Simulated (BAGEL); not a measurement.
**CH5BOS (SMILES COBS) at HF/3-21G (density fitting with qzvpp-jkfit)**

Aim: the vertical ionisation energy of CH5BOS at HF/3-21G (density fitting with qzvpp-jkfit), from 2 runs. 

Program for the calculation: BAGEL 1.2.2.

1 further run of the same task is left out (set aside as unsound or not needed).

### Step 1. The system as given

The species is CH5BOS (9 atoms), meant as a singlet with charge 0. As SMILES, `COBS`. The coordinates come from a PBE0-D4/def2-TZVP relaxation. This is one conformer, not always the lowest.

Bond lengths: C1–O2 1.412 Å, O2–B3 1.343 Å, B3–S4 1.807 Å, C1–H5 1.094 Å, C1–H6 1.092 Å, C1–H7 1.092 Å, B3–H8 1.199 Å, S4–H9 1.341 Å. Some angles: C1–O2–B3 121.9°, O2–B3–S4 117.2°, O2–C1–H5 111.4°, O2–C1–H6 108.9°, O2–C1–H7 108.9°, O2–B3–H8 121.9°, S4–B3–H8 120.9°, B3–S4–H9 95.3°, H5–C1–H6 109.4°, H5–C1–H7 109.4°.

### Step 2. The energy at HF/3-21G (density fitting with qzvpp-jkfit)

input.json

```json
{ "bagel": [

{
  "title": "molecule",
  "basis": "3-21g",
  "df_basis": "qzvpp-jkfit",
  "angstrom": true,
  "geometry": [
    { "atom": "C", "xyz": [       0.569500,       0.756200,      -1.208400 ] },
    { "atom": "O", "xyz": [       0.058000,       0.724300,       0.107400 ] },
    { "atom": "B", "xyz": [      -0.311900,      -0.424400,       0.697800 ] },
    { "atom": "S", "xyz": [      -0.950000,      -0.317900,       2.384900 ] },
    { "atom": "H", "xyz": [       0.616800,      -0.246400,      -1.642400 ] },
    { "atom": "H", "xyz": [      -0.075000,       1.387200,      -1.823700 ] },
    { "atom": "H", "xyz": [       1.571200,       1.190000,      -1.188400 ] },
    { "atom": "H", "xyz": [      -0.226000,      -1.480600,       0.136800 ] },
    { "atom": "H", "xyz": [      -1.164300,      -1.634700,       2.518700 ] }
  ]
},

{
  "title": "hf"
},

{
  "title": "print",
  "file": "orbitals.molden",
  "orbitals": true
}

]}
```

Command:

```console
BAGEL_NUM_THREADS=1 BAGEL input.json > input.out
```

The program printed:

```text
* using 1 threads per process

  ===============================================================
  ===============================================================

  *** Geometry ***

  { "atom" : "C", "xyz" : [      1.076199,      1.429011,     -2.283545 ] },
  { "atom" : "O", "xyz" : [      0.109604,      1.368729,      0.202957 ] },
  { "atom" : "B", "xyz" : [     -0.589406,     -0.802000,      1.318651 ] },
  { "atom" : "S", "xyz" : [     -1.795240,     -0.600744,      4.506808 ] },
  { "atom" : "H", "xyz" : [      1.165583,     -0.465629,     -3.103686 ] },
  { "atom" : "H", "xyz" : [     -0.141729,      2.621428,     -3.446294 ] },
  { "atom" : "H", "xyz" : [      2.969138,      2.248774,     -2.245751 ] },
  { "atom" : "H", "xyz" : [     -0.427078,     -2.797929,      0.258515 ] },
  { "atom" : "H", "xyz" : [     -2.200208,     -3.089135,      4.759653 ] },

  Number of auxiliary basis functions:      445

  Since a DF basis is specified, we compute 2- and 3-index integrals:
    o Being stored without compression. Storage requirement is 0.009 GB

  Number of basis functions:       50
  Number of electrons      :       40

    * METHOD: MOLECULE                             0.10

  *** RHF ***

  === Nuclear Repulsion ===
   144.3856322443

      * DIIS with orbital gradients will be used.

  === RHF iteration (3-21g) ===
      0       -535.07149307          0.02056779           0.02
      1       -535.14255465          0.01207182           0.02
      2       -535.16512596          0.00184006           0.02
      3       -535.16606520          0.00027462           0.02
      4       -535.16610175          0.00007903           0.02
      5       -535.16610611          0.00002175           0.02
      6       -535.16610649          0.00000548           0.02
      7       -535.16610652          0.00000114           0.02
      8       -535.16610652          0.00000042           0.02
      9       -535.16610652          0.00000013           0.02
     10       -535.16610652          0.00000005           0.02
     11       -535.16610652          0.00000002           0.02
     12       -535.16610652          0.00000001           0.02
    * SCF iteration converged.

    * Permanent dipole moment:
           (   -0.397827,     0.582525,     1.217459) a.u.

    * METHOD: HF                                   0.29

    * METHOD: PRINT                                0.00

  ===============================================================
```

It took 0.54 s on 1 thread of Intel Xeon 6975P-C (Granite Rapids), shared host.

### Step 3. The doublet cation, same level

input.json

```json
{ "bagel": [

{
  "title": "molecule",
  "basis": "3-21g",
  "df_basis": "qzvpp-jkfit",
  "angstrom": "true",
  "geometry": [
    { "atom": "C", "xyz": [    0.569500,    0.756200,   -1.208400 ] },
    { "atom": "O", "xyz": [    0.058000,    0.724300,    0.107400 ] },
    { "atom": "B", "xyz": [   -0.311900,   -0.424400,    0.697800 ] },
    { "atom": "S", "xyz": [   -0.950000,   -0.317900,    2.384900 ] },
    { "atom": "H", "xyz": [    0.616800,   -0.246400,   -1.642400 ] },
    { "atom": "H", "xyz": [   -0.075000,    1.387200,   -1.823700 ] },
    { "atom": "H", "xyz": [    1.571200,    1.190000,   -1.188400 ] },
    { "atom": "H", "xyz": [   -0.226000,   -1.480600,    0.136800 ] },
    { "atom": "H", "xyz": [   -1.164300,   -1.634700,    2.518700 ] }
  ]
},
{
  "title": "uhf",
  "charge": 1,
  "nopen": 1
},
{
  "title": "print",
  "file": "orbitals.molden",
  "orbitals": "true"
}

]}
```

Command:

```console
BAGEL_NUM_THREADS=1 BAGEL input.json > input.out
```

The program printed:

```text
* using 1 threads per process

  ===============================================================
  ===============================================================

  *** Geometry ***

  { "atom" : "C", "xyz" : [      1.076199,      1.429011,     -2.283545 ] },
  { "atom" : "O", "xyz" : [      0.109604,      1.368729,      0.202957 ] },
  { "atom" : "B", "xyz" : [     -0.589406,     -0.802000,      1.318651 ] },
  { "atom" : "S", "xyz" : [     -1.795240,     -0.600744,      4.506808 ] },
  { "atom" : "H", "xyz" : [      1.165583,     -0.465629,     -3.103686 ] },
  { "atom" : "H", "xyz" : [     -0.141729,      2.621428,     -3.446294 ] },
  { "atom" : "H", "xyz" : [      2.969138,      2.248774,     -2.245751 ] },
  { "atom" : "H", "xyz" : [     -0.427078,     -2.797929,      0.258515 ] },
  { "atom" : "H", "xyz" : [     -2.200208,     -3.089135,      4.759653 ] },

  Number of auxiliary basis functions:      445

  Since a DF basis is specified, we compute 2- and 3-index integrals:
    o Being stored without compression. Storage requirement is 0.009 GB

  Number of basis functions:       50
  Number of electrons      :       40

    * METHOD: MOLECULE                             0.10

  *** Open-shell HF ***

  === Nuclear Repulsion ===
   144.3856322443

      * DIIS with orbital gradients will be used.

  === UHF iteration (3-21g) ===
      0       -534.71140324          0.04070496           0.03
      1       -534.79688515          0.02678426           0.03
      2       -534.81415554          0.01954950           0.03
      3       -534.82878125          0.00123712           0.03
      4       -534.82932561          0.00030140           0.03
      5       -534.82939392          0.00010343           0.03
      6       -534.82942212          0.00003428           0.03
      7       -534.82943083          0.00003351           0.03
      8       -534.82943324          0.00003135           0.03
      9       -534.82943998          0.00002957           0.03
     10       -534.82944472          0.00001228           0.03
     11       -534.82944418          0.00000451           0.03
     12       -534.82944672          0.00000221           0.03
     13       -534.82944701          0.00000073           0.03
     14       -534.82944702          0.00000027           0.03
     15       -534.82944703          0.00000013           0.03
     16       -534.82944703          0.00000007           0.03
     17       -534.82944704          0.00000006           0.03
     18       -534.82944704          0.00000004           0.03
     19       -534.82944704          0.00000002           0.03
     20       -534.82944704          0.00000001           0.03
    * SCF iteration converged.

    * S^2 (UHF) is 0.7721

    * Permanent dipole moment:
           (    0.335310,     1.268628,    -0.461944) a.u.

    * METHOD: UHF                                  0.78

    * METHOD: PRINT                                0.00

  ===============================================================
```

It took 1 s on 1 thread of Intel Xeon 6975P-C (Granite Rapids), shared host.

### Step 4. What came out

Level: HF/3-21G (density fitting with qzvpp-jkfit).

| quantity | value |
| --- | --- |
| singlet CH5BOS: total energy | -535.16611 Eh |
| singlet CH5BOS: dipole moment | 3.58 D |
| singlet CH5BOS: HOMO energy | -10.38 eV |
| singlet CH5BOS: LUMO energy | 4.07 eV |
| singlet CH5BOS: HOMO–LUMO gap | 14.45 eV |
| doublet cation: total energy | -534.82945 Eh |
| doublet cation: ⟨S²⟩ | 0.772 |
| vertical ionisation energy (to the doublet cation) | 9.161 eV |

What this shows: Removing an electron at fixed nuclei costs 9.16 eV (211 kcal/mol). The negative HOMO energy of the first species, 10.38 eV, lies 1.22 eV above that difference.
